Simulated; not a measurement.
# F4GeH2: reaction (ligand exchange), part 3 of 4

Wanted: the energy profile along the reaction (ligand exchange), from relaxed end points and a band of images. Meant to form: Ge1–F6, H7–H2; to break: Ge1–H2, H7–F6. The start is a guess near the saddle point, from which both ends are pulled out.

RKS PBE/def2-SVP. The steps go on from the part before.

### Step 6. Relaxing end B

It starts where the restrained run ended.

Contents of input.yaml:

```yaml
crystal:
  periodic: [false, false, false]
  atoms:
    - { symbol: Ge, position_ang: [-0.50251, 6.3e-05, -0.396711] }
    - { symbol: H, position_ang: [0.159104, -0.00019, 2.283881] }
    - { symbol: F, position_ang: [1.094137, 0.000217, 0.253101] }
    - { symbol: F, position_ang: [-0.658908, 1.416626, -1.36274] }
    - { symbol: F, position_ang: [-0.658872, -1.41676, -1.362355] }
    - { symbol: F, position_ang: [-1.779646, 0.00025, 0.728499] }
    - { symbol: H, position_ang: [-0.539605, -0.000206, 2.459825] }
basis:
  gaussian: { orbitals: def2-SVP }
hamiltonian:
  xc: pbe
relax:
  f_tol: 0.03
  max_steps: 50
```

On the command line:

```sh
$ dft run input.yaml --threads 2 --pin off --max-ram 3072MiB --backend cpu --events-out ev --progress --plain --runs-dir out
```

What it wrote, cut to the lines that bear on the results:

```text
Warning: RAYON_NUM_THREADS=2 ignored (pool sized by the plan → 2); use --threads N
[...]
Functional definition: PBE
[...]
1059 factors; their error is unknown
[...]
mean field -67386.37051865 eV, -2476.4034404379 hartree, gradient 3.4e-5 eV, S^2 0.000000; 0 other end points of the search recorded, 0 dependent functions left out
[...]
reference -67386.37054889 eV, -2476.4034415494 hartree; 35, 35 occupied and 63, 63 virtual orbitals, 1059 factors
[...]
relax step  13: F+E_penalty+E_count = -67386.58088946 eV  Δ(F+E_penalty+E_count) = -8.525e-4 eV  max|allowed force component| = 1.334e-1 eV/Å  Δτ_max = 0.0601 Å  (24 SCF iters, accepted)
[...]
relax step  14: F+E_penalty+E_count = -67386.58137644 eV  Δ(F+E_penalty+E_count) = -4.870e-4 eV  max|allowed force component| = 1.248e-1 eV/Å  Δτ_max = 0.0330 Å  (25 SCF iters, accepted)
[...]
1059 factors; their error is unknown
```

### Step 7. The output, continued: end point B relaxed

The log, continued, cut to the lines that bear on the results:

```text
mean field -67386.58239945 eV, -2476.4112269137 hartree, gradient 7.3e-5 eV, S^2 0.000000; 0 other end points of the search recorded, 0 dependent functions left out
[...]
reference -67386.58243167 eV, -2476.4112280978 hartree; 35, 35 occupied and 63, 63 virtual orbitals, 1059 factors
[...]
Atom 3 at    -0.783113     1.405884    -1.678623 Å, force    -0.000182    -0.002005     0.000891 eV/Å
Atom 4 at    -0.782641    -1.406248    -1.677376 Å, force    -0.000184     0.002002     0.000879 eV/Å
Atom 5 at    -1.593688     0.000699     0.613303 Å, force     0.005462    -0.000002    -0.005838 eV/Å
Atom 6 at    -0.400315    -0.000455     2.808643 Å, force     0.004776    -0.000007     0.004414 eV/Å
Dipole moment:     0.001315     0.000008    -0.031315 e Å
```

It took 35 s on 2 threads of Arm Neoverse V1, shared host; peak memory 0.13 GiB.

Relaxation path:

```
step  energy from step 1 (eV)  largest force component (eV/Å)
   1                   0.0000                          1.8486
   2                  -0.1416                          0.3570
   3                  -0.1580                          0.2347
   4                  -0.1957                          0.0793
   5                  -0.2017                          0.0461
   6                  -0.2077                          0.0674
   7                  -0.2082                          0.0436
   8                  -0.2084                          0.0193
   9                  -0.2086                          0.0558
  10                  -0.2087                          0.1295
  11                  -0.2091                          0.0905
  12                  -0.2095                          0.1390
  13                  -0.2104                          0.1334
  14                  -0.2109                          0.1248
  15                  -0.2119                          0.0194
 16x                  -0.1919                          0.9093
  17                  -0.2125                          0.0413
 18x                  -0.2106                          0.3149
 19x                  -0.2123                          0.1035
  20                  -0.2128                          0.0178
  21                  -0.2130                          0.0697
  22                  -0.2132                          0.0401
  23                  -0.2134                          0.0064
```

Step 1 is the start. 3 steps were tried and not accepted (16, 18, 19; marked x where the table lists them).

After: Bond lengths: Ge1–F3 1.719 Å, Ge1–F4 1.720 Å, Ge1–F5 1.720 Å, Ge1–F6 1.724 Å. Angles: F3–Ge1–F4 109.6°, F3–Ge1–F5 109.6°, F3–Ge1–F6 109.5°, F4–Ge1–F5 109.7°, F4–Ge1–F6 109.2°, F5–Ge1–F6 109.2°.

### Step 8. The band

crystal.atoms is end A as relaxed above, and neb.final_atoms is end B, turned to lie on A. With 5 inner images the band has 7 in all. The start path is listed, through a guess of the saddle.

Contents of input.yaml:

```yaml
crystal:
  periodic: [false, false, false]
  atoms:
    - { symbol: Ge, position_ang: [0.232497, 0.123457, 0.115846] }
    - { symbol: H, position_ang: [0.706606, 0.364336, 1.548035] }
    - { symbol: F, position_ang: [1.576399, -0.31196, -0.893482] }
    - { symbol: F, position_ang: [-0.515177, 1.457092, -0.692328] }
    - { symbol: F, position_ang: [-0.849226, -1.262, -0.080054] }
    - { symbol: F, position_ang: [-1.997955, 0.202963, 1.574475] }
    - { symbol: H, position_ang: [-2.039446, -0.573889, 1.031009] }
basis:
  gaussian: { orbitals: def2-SVP }
hamiltonian:
  xc: pbe
neb:
  order_check: false
  images: 5
  f_tol: 0.05
  max_iterations: 60
  final_atoms:
    - { symbol: Ge, position_ang: [-0.55789637, 0.01270119, -0.72081748] }
    - { symbol: H, position_ang: [0.20462021, -0.06113579, 3.39143736] }
    - { symbol: F, position_ang: [1.07584716, -0.18108926, -0.22116628] }
    - { symbol: F, position_ang: [-0.70549613, 1.44180822, -1.66620631] }
    - { symbol: F, position_ang: [-1.0410494, -1.35019613, -1.65192783] }
    - { symbol: F, position_ang: [-1.57290224, 0.14178478, 0.66661328] }
    - { symbol: H, position_ang: [-0.28942522, -0.003874, 2.80556826] }
  initial_path:
    images:
      - { positions_ang: [[0.232497, 0.123457, 0.115846], [0.706606, 0.364336, 1.548035], [1.576399, -0.31196, -0.893482], [-0.515177, 1.457092, -0.692328], [-0.849226, -1.262, -0.080054], [-1.997955, 0.202963, 1.574475], [-2.039446, -0.573889, 1.031009]] }
      - { positions_ang: [[0.14309655, 0.06673833, 0.06608601], [0.5157687, 0.25947503, 1.65085799], [1.54727599, -0.26863209, -0.83761992], [-0.60553157, 1.41949275, -0.66134206], [-0.88558021, -1.30390519, -0.20153132], [-1.94786195, 0.17256261, 1.29928217], [-1.65346951, -0.34573246, 1.28776813]] }
      - { positions_ang: [[0.05369609, 0.01001966, 0.01632601], [0.32493141, 0.15461407, 1.75368098], [1.51815298, -0.22530417, -0.78175784], [-0.69588614, 1.38189351, -0.63035612], [-0.92193442, -1.34581037, -0.32300864], [-1.89776889, 0.14216223, 1.02408935], [-1.26749303, -0.11757592, 1.54452726]] }
      - { positions_ang: [[-0.03570436, -0.04669901, -0.03343398], [0.13409411, 0.0497531, 1.85650397], [1.48902997, -0.18197626, -0.72589575], [-0.78624071, 1.34429426, -0.59937018], [-0.95828863, -1.38771556, -0.44448596], [-1.84767584, 0.11176184, 0.74889652], [-0.88151654, 0.11058062, 1.80128639]] }
      - { positions_ang: [[-0.20976836, -0.02689894, -0.26256181], [0.15760281, 0.01279014, 2.36814843], [1.35130237, -0.18168059, -0.5576526], [-0.75932585, 1.37679891, -0.95498223], [-0.98587556, -1.37520908, -0.84696658], [-1.75608464, 0.12176949, 0.72146877], [-0.68415277, 0.07242908, 2.13604701]] }
      - { positions_ang: [[-0.38383237, -0.00709888, -0.49168964], [0.18111151, -0.02417282, 2.8797929], [1.21357476, -0.18138493, -0.38940944], [-0.73241099, 1.40930356, -1.31059427], [-1.01346248, -1.36270261, -1.24944721], [-1.66449344, 0.13177713, 0.69404102], [-0.48678899, 0.03427754, 2.47080763]] }
      - { positions_ang: [[-0.55789637, 0.01270119, -0.72081748], [0.20462021, -0.06113579, 3.39143736], [1.07584716, -0.18108926, -0.22116628], [-0.70549613, 1.44180822, -1.66620631], [-1.0410494, -1.35019613, -1.65192783], [-1.57290224, 0.14178478, 0.66661328], [-0.28942522, -0.003874, 2.80556826]] }
```

On the command line:

```sh
$ dft run input.yaml --threads 2 --pin off --max-ram 3072MiB --backend cpu --events-out ev --progress --plain --runs-dir out
```

What it wrote, cut to the lines that bear on the results:

```text
Warning: RAYON_NUM_THREADS=2 ignored (pool sized by the plan → 2); use --threads N
[...]
[... 1 set-up line as earlier in the session ...]
[...]
1059 factors; their error is unknown
[...]
mean field -67386.62061424 eV, -2476.4126312812 hartree, gradient 5.1e-5 eV, S^2 0.000000; 0 other end points of the search recorded, 0 dependent functions left out
[...]
reference -67386.62064284 eV, -2476.4126323324 hartree; 35, 35 occupied and 63, 63 virtual orbitals, 1059 factors
[...]
Atom 3 at    -0.707249     1.417852    -0.892798 Å, force     0.000336    -0.003559     0.002402 eV/Å
Atom 4 at    -0.888525    -1.504552    -0.726366 Å, force     0.000671     0.004540     0.001916 eV/Å
Atom 5 at    -1.844229     0.132846     1.140599 Å, force    -0.010892     0.002980    -0.000575 eV/Å
Atom 6 at    -0.760239     0.102462     1.777495 Å, force     0.005982    -0.004190     0.002017 eV/Å
Dipole moment:     0.050454     0.022960     0.453362 e Å
this run last wrote the band of iteration 11 to <dir>
```

Run time: 86 s. Hardware: 2 threads of Arm Neoverse V1, shared host; peak memory 0.14 GiB.

### Step 9. What the band shows

Images 0 and 6 are the ends. Energies count from image 0; the path length is the program's own measure over all atoms.

| image | path (Å) | energy (eV) | Ge1–F6 (Å) | H7–H2 (Å) | Ge1–H2 (Å) | H7–F6 (Å) | band force (eV/Å) |
| --- | --- | --- | --- | --- | --- | --- | --- |
| 0 | 0.000 | 0.0000 | 2.67 | 2.95 | 1.53 | 0.95 | - |
| 1 | 0.981 | 0.2048 | 2.63 | 2.61 | 1.53 | 0.94 | 0.011 |
| 2 | 1.961 | 0.3867 | 2.50 | 1.81 | 1.55 | 0.94 | 0.013 |
| 3* | 2.942 | 1.5135 | 1.95 | 0.98 | 1.80 | 1.26 | 0.010 |
| 4 | 3.916 | 0.4361 | 1.74 | 0.77 | 2.50 | 1.95 | 0.010 |
| 5 | 4.890 | 0.0630 | 1.72 | 0.77 | 3.29 | 2.45 | 0.004 |
| 6 | 5.864 | 0.0367 | 1.72 | 0.77 | 4.18 | 2.50 | - |

The star marks the climbing image.

image, energy (eV) and a bar:
```
        0      0.000 
        1      0.205 ####
        2      0.387 ########
        3      1.513 ##############################
        4      0.436 #########
        5      0.063 #
        6      0.037 #
```

The top of the band by iteration:

```csv
iteration,highest image above image 0 (eV),largest band force (eV/Å)
1,9.0589,68.804
2,2.0537,11.650
3,1.5631,7.224
4,1.4841,2.004
5,1.4978,0.803
6,1.4952,0.362
7,1.5225,0.532
8,1.5171,0.405
9,1.5145,0.111
10,1.5136,0.052
11,1.5135,0.013
```

Positions of all images (Å):

```xyz
7
image=0 dE=0.0000
Ge    0.232    0.123    0.116
H     0.707    0.364    1.548
F     1.576   -0.312   -0.893
F    -0.515    1.457   -0.692
F    -0.849   -1.262   -0.080
F    -1.998    0.203    1.574
H    -2.039   -0.574    1.031
7
image=1 dE=0.2048
Ge    0.197    0.053   -0.018
H     0.489    0.185    1.477
F     1.705   -0.166   -0.855
F    -0.531    1.418   -0.795
F    -0.728   -1.370   -0.406
F    -2.010    0.356    1.385
H    -2.008   -0.475    1.816
7
image=2 dE=0.3867
Ge    0.046   -0.046   -0.046
H     0.301    0.016    1.478
F     1.648   -0.165   -0.704
F    -0.624    1.373   -0.781
F    -0.777   -1.449   -0.642
F    -2.057    0.135    1.302
H    -1.423    0.136    1.997
7
image=3 dE=1.5135
Ge   -0.307   -0.030   -0.041
H     0.213    0.035    1.682
F     1.408   -0.153   -0.337
F    -0.707    1.418   -0.893
F    -0.889   -1.505   -0.726
F    -1.844    0.133    1.141
H    -0.760    0.102    1.777
7
image=4 dE=0.4361
Ge   -0.529   -0.010   -0.267
H     0.327   -0.009    2.080
F     1.179   -0.144   -0.002
F    -0.661    1.455   -1.159
F    -0.906   -1.487   -1.066
F    -1.861    0.136    0.845
H    -0.436    0.059    2.172
7
image=5 dE=0.0630
Ge   -0.584    0.003   -0.529
H     0.404   -0.048    2.604
F     1.008   -0.152    0.109
F    -0.642    1.420   -1.502
F    -0.932   -1.399   -1.463
F    -1.784    0.144    0.699
H    -0.355    0.031    2.685
7
image=6 dE=0.0367
Ge   -0.558    0.013   -0.721
H     0.205   -0.061    3.391
F     1.076   -0.181   -0.221
F    -0.705    1.442   -1.666
F    -1.041   -1.350   -1.652
F    -1.573    0.142    0.667
H    -0.289   -0.004    2.806
```

### Step 10. Frequencies at the highest image

The geometry is the highest inner image of the first converged band.

Contents of input.yaml:

```yaml
crystal:
  periodic: [false, false, false]
  atoms:
    - { symbol: Ge, position_ang: [-0.306712, -0.030008, -0.040542] }
    - { symbol: H, position_ang: [0.212751, 0.034832, 1.682333] }
    - { symbol: F, position_ang: [1.4079, -0.153432, -0.337221] }
    - { symbol: F, position_ang: [-0.707249, 1.417852, -0.892798] }
    - { symbol: F, position_ang: [-0.888525, -1.504552, -0.726366] }
    - { symbol: F, position_ang: [-1.844229, 0.132846, 1.140599] }
    - { symbol: H, position_ang: [-0.760239, 0.102462, 1.777495] }
basis:
  gaussian: { orbitals: def2-SVP }
hamiltonian:
  xc: pbe
phonons: {}
```

On the command line:

```sh
$ dft run input.yaml --threads 2 --pin off --max-ram 3072MiB --backend cpu --events-out ev --progress --plain --runs-dir out
```

What it wrote, cut to the lines that bear on the results:

```text
Warning: RAYON_NUM_THREADS=2 ignored (pool sized by the plan → 2); use --threads N
[...]
[... 1 set-up line as earlier in the session ...]
[...]
1059 factors; their error is unknown
[...]
mean field -67385.10715962 eV, -2476.3570128499 hartree, gradient 4.3e-5 eV, S^2 0.000000; 0 other end points of the search recorded, 0 dependent functions left out
[...]
reference -67385.10718812 eV, -2476.3570138973 hartree; 35, 35 occupied and 63, 63 virtual orbitals, 1059 factors
[...]
1059 factors; their error is unknown
mean field -67385.10714596 eV, -2476.3570123479 hartree, gradient 1.7e-6 eV, S^2 0.000000; 0 other end points of the search recorded, 0 dependent functions left out
[...]
reference -67385.10717446 eV, -2476.3570133953 hartree; 35, 35 occupied and 63, 63 virtual orbitals, 1059 factors
[...]
1059 factors; their error is unknown
mean field -67385.10708426 eV, -2476.3570100804 hartree, gradient 2.1e-6 eV, S^2 0.000000; 0 other end points of the search recorded, 0 dependent functions left out
[...]
```

### Step 11. The output, continued: vibrations at the highest image of the band

Output, continued, cut to the lines that bear on the results:

```text
reference -67385.10711276 eV, -2476.3570111277 hartree; 35, 35 occupied and 63, 63 virtual orbitals, 1059 factors
[...]
1059 factors; their error is unknown
mean field -67385.10710178 eV, -2476.3570107245 hartree, gradient 7.9e-7 eV, S^2 0.000000; 0 other end points of the search recorded, 0 dependent functions left out
[...]
reference -67385.10713029 eV, -2476.3570117720 hartree; 35, 35 occupied and 63, 63 virtual orbitals, 1059 factors
[...]
1059 factors; their error is unknown
[...]
WARN: phonons: modes at or below zero, which the zero-point energy, F, S and C_V leave out: 1, the lowest at -1005.08 cm⁻¹. A minimum has none, and a first-order saddle one
[...]
Atom 3 at    -0.707249     1.417852    -0.892798 Å, force     0.000426    -0.003589     0.002436 eV/Å
Atom 4 at    -0.888525    -1.504552    -0.726366 Å, force     0.000296     0.004589     0.002130 eV/Å
Atom 5 at    -1.844229     0.132846     1.140599 Å, force    -0.011137     0.002748    -0.000847 eV/Å
Atom 6 at    -0.760239     0.102462     1.777495 Å, force     0.006174    -0.004263     0.001818 eV/Å
Dipole moment:     0.050453     0.022960     0.453362 e Å
Vibrations: -1005.08 59.43 157.29 235.73 277.28 292.99 295.69 640.36 690.03 728.16 760.46 1015.82 1079.46 1672.43 2091.69 cm⁻¹, zero-point energy 0.619724 eV
```

Wall time 39 s (2 threads of Arm Neoverse V1, shared host); peak memory 0.13 GiB.

Of 15 modes, 1 is imaginary by more than 30 cm⁻¹ (1005i cm⁻¹).

(Continued in part 4 of 4.)
